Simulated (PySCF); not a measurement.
# C₂H₆Br₂N₂W: NMR shieldings

Wanted: NMR shieldings for C₂H₆Br₂N₂W (`C[N]=[W]([Br])([Br])=[N]C`).

Programs: PySCF 2.14.0, with routines of our own; each step states its level. All values are computed. Atoms count from 0.

## 1. The system as given

13 atoms, charge 0, multiplicity 1; geometry from: GFN2-xTB.

## 2. Optimising the geometry at PBE0-D3(BJ)/def2-SVP

Job settings and geometry (Å):

```
{"job": {"xc": "PBE0", "basis": "def2-SVP", "d3": "d3bj", "grid": 1, "maxiter": 30, "shake": 0.03, "kind": "geom"}, "charge": 0, "multiplicity": 1}
W     -1.011140    -0.072520    -0.744910
N     -1.157740    -0.031470     1.019180
C     -0.893870    -0.044400     2.378440
H     -0.256180     0.913870     2.689290
H     -1.744630    -0.191580     2.982350
H     -0.149920    -0.844280     2.620790
N      0.610860     0.017580    -1.426300
C      2.031560     0.048620    -1.607040
H      2.261540    -0.075200    -2.587710
H      2.394020     0.976550    -1.204130
H      2.415180    -0.791290    -0.986130
Br    -2.199090     2.000670    -1.509580
Br    -2.269970    -1.958660    -1.602050
```

On the command line:

```bash
> OMP_NUM_THREADS=1 python heavy_run.py task.json out
```

The driver reads the jobs from task.json and runs them one after another.

Standard output:

```text
step   0  E = -5403.29292373  max force = 0.079366
step   1  E = -5403.31373129  max force = 0.019613
step   2  E = -5403.31618414  max force = 0.011121
step   3  E = -5403.31717010  max force = 0.006106
step   4  E = -5403.31751492  max force = 0.003713
step   5  E = -5403.31761288  max force = 0.001308
step   6  E = -5403.31754467  max force = 0.002426
step   7  E = -5403.31754369  max force = 0.002710
step   8  E = -5403.31759850  max force = 0.001310
step   9  E = -5403.31762844  max force = 0.000794
step  10  E = -5403.31764952  max force = 0.000677
step  11  E = -5403.31766450  max force = 0.000590
step  12  E = -5403.31767121  max force = 0.000552
step  13  E = -5403.31767314  max force = 0.000546
step  14  E = -5403.31767414  max force = 0.000542
step  15  E = -5403.31767464  max force = 0.000538
step  16  E = -5403.31767488  max force = 0.000537
step  17  E = -5403.31767509  max force = 0.000536
step  18  E = -5403.31767530  max force = 0.000535
step  19  E = -5403.31767551  max force = 0.000535
step  20  E = -5403.31767571  max force = 0.000531
step  21  E = -5403.31767592  max force = 0.000533
step  22  E = -5403.31767613  max force = 0.000532
step  23  E = -5403.31767633  max force = 0.000531
step  24  E = -5403.31767654  max force = 0.000531
step  25  E = -5403.31767674  max force = 0.000529
step  26  E = -5403.31767694  max force = 0.000527
step  27  E = -5403.31767715  max force = 0.000526
step  28  E = -5403.31767735  max force = 0.000525
step  29  E = -5403.31767756  max force = 0.000525
step  30  E = -5403.31767776  max force = 0.000524
optimisation not converged
```

Wall time 11 min (1 thread of Arm Neoverse V2, shared host); peak memory 0.95 GiB.

The steps of the relaxation: (the energy doesn't fall at every step)

```tsv
step	energy from step 0 (eV)	largest force component (eV/Å)
0	0.0000	4.0812
1	-0.5662	1.0085
2	-0.6329	0.5719
3	-0.6598	0.3140
4	-0.6692	0.1909
5	-0.6718	0.0673
6	-0.6700	0.1247
7	-0.6699	0.1394
8	-0.6714	0.0674
9	-0.6722	0.0408
10	-0.6728	0.0348
11	-0.6732	0.0303
12	-0.6734	0.0284
13	-0.6735	0.0281
14	-0.6735	0.0279
15	-0.6735	0.0277
16	-0.6735	0.0276
17	-0.6735	0.0276
18	-0.6735	0.0275
19	-0.6735	0.0275
20	-0.6735	0.0273
21	-0.6735	0.0274
22	-0.6735	0.0274
23	-0.6736	0.0273
24	-0.6736	0.0273
25	-0.6736	0.0272
26	-0.6736	0.0271
27	-0.6736	0.0270
28	-0.6736	0.0270
29	-0.6736	0.0270
30	-0.6736	0.0269
```

Distances of close pairs at the start and the end, largest changes first:

```tsv
bond	before (Å)	after (Å)	change (Å)
C2–H3	1.192	1.103	-0.089
C7–H8	1.015	1.103	+0.088
W0–Br11	2.509	2.445	-0.064
C2–H4	1.054	1.103	+0.049
N1–C2	1.385	1.418	+0.033
C7–H9	1.075	1.103	+0.029
W0–N1	1.771	1.742	-0.029
W0–Br12	2.424	2.448	+0.024
```

The next job starts from the end point, and lists it.

The optimisation stopped before it met its thresholds, so this geometry is not quite a stationary point, and what follows inherits that.

```tsv
at the end point	value
rotational constants (GHz, main isotopes)	0.834, 0.548, 0.456
dipole moment (D)	4.00
```

## 3. NMR shieldings: PBE0/pcSseg-1 Br:us-x2c-TZVPall-2c W:us-x2c-TZVPall-2c, spin–orbit

Job settings and geometry (Å):

```
{"job": {"kind": "hnmr", "xc": "PBE0", "basis": {"default": "pcSseg-1", "Br": "us-x2c-TZVPall-2c", "W": "us-x2c-TZVPall-2c"}, "rel": "so"}, "charge": 0, "multiplicity": 1}
W     -1.125738     0.091994    -0.930812
N     -1.262530    -0.024103     0.801906
C     -0.858074    -0.118177     2.157379
H     -0.339067     0.802102     2.475750
H     -1.732542    -0.259565     2.814397
H     -0.171358    -0.967686     2.314048
N      0.558640     0.040011    -1.357422
C      1.966568    -0.004919    -1.220089
H      2.444712    -0.133629    -2.205282
H      2.342648     0.933136    -0.777572
H      2.280929    -0.840408    -0.571743
Br    -1.898334     2.321549    -1.571447
Br    -2.175235    -1.892416    -1.906913
```

With the program's defaults for keys left out, this is: PBE0/pcSseg-1 Br:us-x2c-TZVPall-2c W:us-x2c-TZVPall-2c GIAO NMR shielding, X2C with spin-orbit coupling, screened-nuclear two-electron part, Gaussian nuclei, gas phase.

Standard output:

```text
spin-free SCF
coarse grid: 59032 points
cycle   1  E = -21543.4201572070  dE =  4.260e-01  |g| = 2.586e+00  |ddm| = 4.034e+00
cycle   2  E = -21531.2558004885  dE =  1.216e+01  |g| = 8.413e+00  |ddm| = 7.184e+00
cycle   3  E = -21544.4469459487  dE = -1.319e+01  |g| = 1.189e+00  |ddm| = 5.500e+00
cycle   4  E = -21544.6455026074  dE = -1.986e-01  |g| = 5.090e-01  |ddm| = 8.566e-01
cycle   5  E = -21544.6826120670  dE = -3.711e-02  |g| = 2.912e-01  |ddm| = 4.916e-01
cycle   6  E = -21544.6943360586  dE = -1.172e-02  |g| = 1.677e-01  |ddm| = 2.522e-01
cycle   7  E = -21544.6999323728  dE = -5.596e-03  |g| = 4.826e-02  |ddm| = 1.294e-01
cycle   8  E = -21544.7003635239  dE = -4.312e-04  |g| = 1.504e-02  |ddm| = 3.580e-02
cycle   9  E = -21544.7004075445  dE = -4.402e-05  |g| = 3.669e-03  |ddm| = 9.595e-03
cycle  10  E = -21544.7004101421  dE = -2.598e-06  |g| = 5.635e-04  |ddm| = 2.580e-03
final grid: 118376 points
cycle  11  E = -21544.6872222117  dE = -1.335e-05  |g| = 1.064e-03  |ddm| = 2.524e-03
cycle  12  E = -21544.6872211417  dE =  1.070e-06  |g| = 2.455e-03  |ddm| = 2.018e-03
cycle  13  E = -21544.6872223093  dE = -1.168e-06  |g| = 7.111e-04  |ddm| = 1.689e-03
cycle  14  E = -21544.6872223857  dE = -7.644e-08  |g| = 1.589e-04  |ddm| = 4.588e-04
cycle  15  E = -21544.6872223888  dE = -3.078e-09  |g| = 9.312e-05  |ddm| = 1.625e-04
converged SCF energy = -21544.6872223888
two-component SCF
cycle   1  E = -21537.2514686547  dE = -2.154e+04  |FDS-SDF| = 3.178e+02
cycle   2  E = -21556.7168937327  dE = -1.947e+01  |FDS-SDF| = 1.364e+00
cycle   3  E = -21556.7207385360  dE = -3.845e-03  |FDS-SDF| = 6.663e-02
cycle   4  E = -21556.7206241400  dE =  1.144e-04  |FDS-SDF| = 5.622e-02
cycle   5  E = -21556.7207235399  dE = -9.940e-05  |FDS-SDF| = 3.745e-02
cycle   6  E = -21556.7209797011  dE = -2.562e-04  |FDS-SDF| = 5.669e-03
cycle   7  E = -21556.7209909458  dE = -1.124e-05  |FDS-SDF| = 1.976e-03
cycle   8  E = -21556.7209933895  dE = -2.444e-06  |FDS-SDF| = 1.218e-03
cycle   9  E = -21556.7209940285  dE = -6.389e-07  |FDS-SDF| = 2.992e-04
cycle  10  E = -21556.7209940691  dE = -4.063e-08  |FDS-SDF| = 2.335e-04
cycle  11  E = -21556.7209940878  dE = -1.871e-08  |FDS-SDF| = 9.116e-05
cycle  12  E = -21556.7209940937  dE = -5.937e-09  |FDS-SDF| = 3.710e-05
converged, E = -21556.7209940937

Field gradients (au) and densities at the nuclei (bohr^-3)
atom        Vxx        Vyy        Vzz        centre      nuclear mean
  0 W      0.9211     1.7741    -2.6952    1389573.415    1313566.013
  1 N      0.1205     0.1788    -0.2994        186.227        186.227
  2 C     -0.1267    -0.1375     0.2642        114.380        114.380
  3 H     -0.1333    -0.1483     0.2816          0.379          0.379
  4 H     -0.1339    -0.1481     0.2820          0.380          0.380
  5 H     -0.1333    -0.1484     0.2817          0.380          0.380
  6 N      0.1241     0.1761    -0.3002        186.227        186.226
  7 C     -0.1266    -0.1377     0.2642        114.381        114.381
  8 H     -0.1340    -0.1482     0.2822          0.380          0.380
  9 H     -0.1334    -0.1483     0.2818          0.379          0.379
 10 H     -0.1335    -0.1486     0.2820          0.380          0.380
 11 Br    -0.8783    -2.3609     3.2392      39257.813      39229.343
 12 Br    -0.8736    -2.3325     3.2060      39257.812      39229.342
without picture change
  0 W                           -2.8482                   3599845.844
 11 Br                           3.3424                     60004.966
 12 Br                           3.3080                     60004.965

Core orbital energies (eV)
atom   shell        mean    spread
  0 W  1s       -69403.041   0.000
  0 W  2s       -12013.285   0.000
  0 W  3s        -2783.282   0.000
  0 W  4s         -582.827   0.000
  0 W  5s          -83.959   0.000
  0 W  2p1/2    -11482.095   0.000
  0 W  2p3/2    -10133.122   0.005
  0 W  3p1/2     -2547.172   0.000
  0 W  3p3/2     -2253.731   0.010
  0 W  4p1/2      -484.554   0.000
  0 W  4p3/2      -416.330   0.016
  0 W  5p1/2       -54.229   0.000
  0 W  5p3/2       -44.425   0.207
  0 W  3d3/2     -1857.763   0.011
  0 W  3d5/2     -1794.274   0.014
  0 W  4d3/2      -254.924   0.018
  0 W  4d5/2      -242.209   0.024
  0 W  4f5/2       -38.873   0.030
  0 W  4f7/2       -36.674   0.040
 11 Br 1s       -13365.646   0.000
 11 Br 2s        -1754.789   0.000
 11 Br 3s         -246.963   0.000
 11 Br 4s          -22.059   0.000
 11 Br 2p1/2     -1578.352   0.000
 11 Br 2p3/2     -1531.104   0.027
 11 Br 3p1/2      -185.238   0.000
 11 Br 3p3/2      -178.313   0.087
 11 Br 3d3/2       -71.284   0.104
 11 Br 3d5/2       -70.227   0.138
 12 Br 1s       -13365.633   0.000
 12 Br 2s        -1754.776   0.000
 12 Br 3s         -246.950   0.000
 12 Br 4s          -22.042   0.000
 12 Br 2p1/2     -1578.339   0.000
 12 Br 2p3/2     -1531.090   0.027
 12 Br 3p1/2      -185.225   0.000
 12 Br 3p3/2      -178.300   0.086
 12 Br 3d3/2       -71.270   0.103
 12 Br 3d5/2       -70.213   0.137

vertical triplet (scalar unrestricted SCF): 3.211 eV

Shielding tensors (ppm)
atom      isotropic    diamagn.    paramagn.     s11        s22        s33       span
  0 W      4126.92     7773.35    -3646.44    3075.36    4095.49    5209.90    2134.54
  1 N      -173.13      330.41     -503.54    -474.81    -141.80      97.22     572.03
  2 C       131.85      246.92     -115.07      97.91     111.13     186.53      88.63
  3 H        26.69       29.35       -2.66      24.22      25.59      30.26       6.04
  4 H        26.89       26.31        0.59      22.36      25.58      32.74      10.39
  5 H        26.43       29.83       -3.40      23.79      25.46      30.03       6.23
  6 N      -172.13      330.61     -502.74    -469.77    -142.66      96.02     565.79
  7 C       131.88      247.07     -115.19      97.31     111.67     186.65      89.34
  8 H        26.91       26.39        0.52      22.44      25.58      32.69      10.25
  9 H        26.76       29.26       -2.51      24.19      25.61      30.47       6.28
 10 H        26.43       29.89       -3.46      23.77      25.40      30.13       6.36
 11 Br     2553.03     2988.35     -435.33    1741.90    2775.98    3141.20    1399.30
 12 Br     2545.29     2988.31     -443.02    1742.13    2774.37    3119.36    1377.24
```

It took 24 min on 1 thread of Arm Neoverse V2, shared host; peak memory 2.9 GiB.

From this job:

```tsv
quantity	value
energy from spin-orbit coupling	-12.0338 Eh
```

The fields below are evaluated on a grid from the run's orbitals.

Frontier orbitals at PBE0/us-x2c-TZVPall-2c+pcSseg-1, with the share of their density that lies nearest to each atom:

```tsv
orbital	energy (eV)	lies on
HOMO	-7.26	N1, N6 about 29 % each; Br11, Br12 about 10 % each
LUMO	-2.21	W0 58 %; Br11, Br12 about 14 % each
```

ELF in a plane through or near 7 of the atoms.

Values, 10 rows by 14 columns:
```
0.00 0.00 0.00 0.00 0.00 0.00 0.00 0.00 0.00 0.00 0.00 0.00 0.00 0.00
0.00 0.00 0.00 0.00 0.00 0.00 0.01 0.01 0.00 0.00 0.00 0.00 0.00 0.00
0.00 0.00 0.00 0.00 0.00 0.02 0.07 0.09 0.04 0.01 0.00 0.00 0.00 0.00
0.00 0.00 0.00 0.00 0.18 0.18 0.48 0.55 0.10 0.37 0.04 0.00 0.00 0.00
0.00 0.00 0.02 0.01 0.56 0.71 0.38 0.50 0.69 0.84 0.07 0.05 0.00 0.00
0.00 0.00 0.99 1.00 0.43 0.85 0.54 0.21 0.60 0.55 0.95 1.00 0.48 0.00
0.00 0.00 0.33 0.43 0.53 0.62 0.03 0.00 0.19 0.70 0.32 0.50 0.02 0.00
0.00 0.00 0.00 0.00 0.03 0.05 0.01 0.00 0.02 0.04 0.01 0.00 0.00 0.00
0.00 0.00 0.00 0.00 0.00 0.00 0.00 0.00 0.00 0.00 0.00 0.00 0.00 0.00
0.00 0.00 0.00 0.00 0.00 0.00 0.00 0.00 0.00 0.00 0.00 0.00 0.00 0.00
```
The map spans 11.8 Å across and 10.7 Å up, centred on the molecule. Atoms in the plane (x, y in Å): W0 (0.0, 1.5), N1 (1.4, 0.5), C2 (2.2, -0.7), H4 (3.3, -0.5), N6 (-1.4, 0.4), C7 (-2.2, -0.7), H8 (-3.3, -0.5).

log10 of the density (e/Å³) in the same plane.

Ten even steps from ' ' (-4.0) to '@' (2.4):
```
                                                        
                      ............                      
                  ....::::::::::::..                    
                ....::------------::..                  
                ..::----========----::..                
              ..::----====++++====----::..              
            ..::--====++**####**++====--::..            
          ..::--==++++++##@@@@##++++++==--::..          
      ..::::--==++********####********++==--::::..      
    ..::--====++++**%%##**++++**####**++++====--::..    
    ..::==++************++====++++**********++==--..    
    ..::==++****####**++==----====++**##****++==::..    
      ::--====++++**++==--::::--==++**++++==----::      
      ....::--========--::::..::--======----::....      
          ..::::------::........::::--::::....          
            ......::....        ............            
                                                        
                                                        
                                                        
                                                        
```
The map spans 11.8 Å across and 10.7 Å up, centred on the molecule. Atoms in the plane (x, y in Å): W0 (0.0, 1.5), N1 (1.4, 0.5), C2 (2.2, -0.7), H4 (3.3, -0.5), N6 (-1.4, 0.4), C7 (-2.2, -0.7), H8 (-3.3, -0.5).

On the surface of density 0.002 e/bohr³ the electrostatic potential runs from -0.66 V near N1 to 1.07 V near H10.

## 4. NMR shieldings: PBE0/pcSseg-1 Br:us-x2c-TZVPall-2c W:us-x2c-TZVPall-2c, spin-free

Settings changed since step 3:

```diff
@@ -1,2 +1,2 @@
-{"job": {"kind": "hnmr", "xc": "PBE0", "basis": {"default": "pcSseg-1", "Br": "us-x2c-TZVPall-2c", "W": "us-x2c-TZVPall-2c"}, "rel": "so"}, "charge": 0, "multiplicity": 1}
+{"job": {"kind": "hnmr", "xc": "PBE0", "basis": {"default": "pcSseg-1", "Br": "us-x2c-TZVPall-2c", "W": "us-x2c-TZVPall-2c"}, "rel": "sf"}, "charge": 0, "multiplicity": 1}
 W     -1.125738     0.091994    -0.930812
```

With the program's defaults for keys left out, this is: PBE0/pcSseg-1 Br:us-x2c-TZVPall-2c W:us-x2c-TZVPall-2c GIAO NMR shielding, spin-free X2C, Gaussian nuclei, gas phase.

Standard output:

```text
spin-free SCF
coarse grid: 59032 points
cycle   1  E = -21543.4201572070  dE =  4.260e-01  |g| = 2.586e+00  |ddm| = 4.034e+00
cycle   2  E = -21531.2558004885  dE =  1.216e+01  |g| = 8.413e+00  |ddm| = 7.184e+00
cycle   3  E = -21544.4469459487  dE = -1.319e+01  |g| = 1.189e+00  |ddm| = 5.500e+00
cycle   4  E = -21544.6455026074  dE = -1.986e-01  |g| = 5.090e-01  |ddm| = 8.566e-01
cycle   5  E = -21544.6826120670  dE = -3.711e-02  |g| = 2.912e-01  |ddm| = 4.916e-01
cycle   6  E = -21544.6943360586  dE = -1.172e-02  |g| = 1.677e-01  |ddm| = 2.522e-01
cycle   7  E = -21544.6999323728  dE = -5.596e-03  |g| = 4.826e-02  |ddm| = 1.294e-01
cycle   8  E = -21544.7003635239  dE = -4.312e-04  |g| = 1.504e-02  |ddm| = 3.580e-02
cycle   9  E = -21544.7004075445  dE = -4.402e-05  |g| = 3.669e-03  |ddm| = 9.595e-03
cycle  10  E = -21544.7004101421  dE = -2.598e-06  |g| = 5.635e-04  |ddm| = 2.580e-03
final grid: 118376 points
cycle  11  E = -21544.6872222117  dE = -1.335e-05  |g| = 1.064e-03  |ddm| = 2.524e-03
cycle  12  E = -21544.6872211417  dE =  1.070e-06  |g| = 2.455e-03  |ddm| = 2.018e-03
cycle  13  E = -21544.6872223093  dE = -1.168e-06  |g| = 7.111e-04  |ddm| = 1.689e-03
cycle  14  E = -21544.6872223857  dE = -7.644e-08  |g| = 1.589e-04  |ddm| = 4.588e-04
cycle  15  E = -21544.6872223888  dE = -3.078e-09  |g| = 9.312e-05  |ddm| = 1.625e-04
converged SCF energy = -21544.6872223888
check of the scalar solution
cycle   1  E = -21544.6872223884  dE = -2.154e+04  |FDS-SDF| = 9.312e-05
cycle   2  E = -21544.6872223837  dE =  4.729e-09  |FDS-SDF| = 1.865e-04
cycle   3  E = -21544.6872223904  dE = -6.708e-09  |FDS-SDF| = 2.301e-05
converged, E = -21544.6872223904

Field gradients (au) and densities at the nuclei (bohr^-3)
atom        Vxx        Vyy        Vzz        centre      nuclear mean
  0 W      0.9070     1.7088    -2.6159    1382916.581    1307008.758
  1 N      0.1234     0.1768    -0.3002        186.229        186.229
  2 C     -0.1267    -0.1375     0.2642        114.380        114.380
  3 H     -0.1333    -0.1483     0.2815          0.379          0.379
  4 H     -0.1339    -0.1481     0.2819          0.380          0.380
  5 H     -0.1332    -0.1484     0.2817          0.380          0.380
  6 N      0.1269     0.1741    -0.3011        186.229        186.229
  7 C     -0.1266    -0.1377     0.2643        114.381        114.381
  8 H     -0.1340    -0.1482     0.2822          0.380          0.380
  9 H     -0.1334    -0.1483     0.2818          0.379          0.379
 10 H     -0.1335    -0.1486     0.2820          0.380          0.380
 11 Br    -0.8641    -2.3473     3.2114      39255.136      39226.667
 12 Br    -0.8592    -2.3184     3.1776      39255.135      39226.666
without picture change
  0 W                           -2.9016                   3600343.026
 11 Br                           3.3175                     60005.487
 12 Br                           3.2826                     60005.486

Core orbital energies (eV)
atom   shell        mean    spread
  0 W  1s       -69416.329   0.000
  0 W  2s       -12016.447   0.000
  0 W  3s        -2784.298   0.000
  0 W  4s         -583.138   0.000
  0 W  5s          -84.035   0.000
  0 W  2p       -10543.876   0.008
  0 W  3p        -2343.905   0.017
  0 W  4p         -437.260   0.028
  0 W  5p          -47.413   0.267
  0 W  3d        -1820.053   0.016
  0 W  4d         -247.398   0.034
  0 W  4f          -37.737   0.055
 11 Br 1s       -13365.841   0.000
 11 Br 2s        -1754.821   0.000
 11 Br 3s         -246.966   0.000
 11 Br 4s          -22.059   0.000
 11 Br 2p        -1546.597   0.045
 11 Br 3p         -180.579   0.146
 11 Br 3d          -70.647   0.152
 12 Br 1s       -13365.827   0.000
 12 Br 2s        -1754.808   0.000
 12 Br 3s         -246.952   0.000
 12 Br 4s          -22.042   0.000
 12 Br 2p        -1546.584   0.044
 12 Br 3p         -180.565   0.145
 12 Br 3d          -70.634   0.150

Shielding tensors (ppm)
atom      isotropic    diamagn.    paramagn.     s11        s22        s33       span
  0 W       637.03     8900.95    -8263.91    -477.42     779.03    1609.49    2086.91
  1 N      -147.10      330.04     -477.14    -434.98    -102.31      96.00     530.98
  2 C       133.96      246.33     -112.37     104.06     113.14     184.69      80.63
  3 H        27.13       29.34       -2.22      23.82      25.85      31.71       7.89
  4 H        27.66       26.29        1.37      23.64      25.81      33.53       9.89
  5 H        26.89       29.83       -2.94      23.59      25.75      31.34       7.75
  6 N      -146.32      330.25     -476.57    -430.15    -104.36      95.53     525.68
  7 C       134.00      246.47     -112.47     103.41     113.65     184.93      81.52
  8 H        27.63       26.37        1.26      23.61      25.82      33.44       9.83
  9 H        27.18       29.26       -2.08      23.85      25.86      31.82       7.97
 10 H        26.88       29.89       -3.01      23.56      25.74      31.34       7.79
 11 Br     2192.54     3137.47     -944.92    1299.69    2454.60    2823.34    1523.65
 12 Br     2185.95     3137.43     -951.48    1302.65    2452.15    2803.06    1500.41
```

Wall time 5.4 min (1 thread of Arm Neoverse V2, shared host); peak memory 2.2 GiB.

## 5. Shieldings side by side

```tsv
run	W0	Br11	Br12	N1	N6	C7	C2	time
step 3, PBE0/pcSseg-1 Br:us-x2c-TZVPall-2c W:us-x2c-TZVPall-2c, spin–orbit	4126.9	2553.0	2545.3	-173.1	-172.1	131.9	131.9	24 min
step 4, PBE0/pcSseg-1 Br:us-x2c-TZVPall-2c W:us-x2c-TZVPall-2c, spin-free	637.0	2192.5	2186.0	-147.1	-146.3	134.0	134.0	5.4 min
```

## 6. What came out

| quantity | value |
| --- | --- |
| rotational constants (main isotopes) | 0.83, 0.55, 0.46 GHz |
| energy from spin-orbit coupling (step 3, PBE0/pcSseg-1 Br:us-x2c-TZVPall-2c W:us-x2c-TZVPall-2c, spin–orbit) | -12.0338 Eh |
| shieldings (step 3, PBE0/pcSseg-1 Br:us-x2c-TZVPall-2c W:us-x2c-TZVPall-2c, spin–orbit) | W0 4126.9, N1 -173.1, C2 131.9, N6 -172.1, C7 131.9, Br11 2553.0, Br12 2545.3 ppm |
| surface potential, least and greatest | -0.66 V and 1.07 V |
| shieldings (step 4, PBE0/pcSseg-1 Br:us-x2c-TZVPall-2c W:us-x2c-TZVPall-2c, spin-free) | W0 637.0, N1 -147.1, C2 134.0, N6 -146.3, C7 134.0, Br11 2192.5, Br12 2186.0 ppm |

**Reading.** The start was shaken at random, so part of the energy gained undoes that. Over 30 steps the energy fell by 0.674 eV; of the close pairs, C2–H3 changed most, 1.192 to 1.103 Å. A contracted two-component basis is stiff near heavy nuclei, so the absolute shieldings of the heavy atoms from it are rough. In step 3, W0 has the widest tensor, 2135 ppm. By nearest atom (PBE0/us-x2c-TZVPall-2c+pcSseg-1), the HOMO sits on N1, N6 about 29 % each; Br11, Br12 about 10 % each and the LUMO on W0 58 %; Br11, Br12 about 14 % each. W0 moves most between the runs, by 3490 ppm; the labels say what changes from run to run.
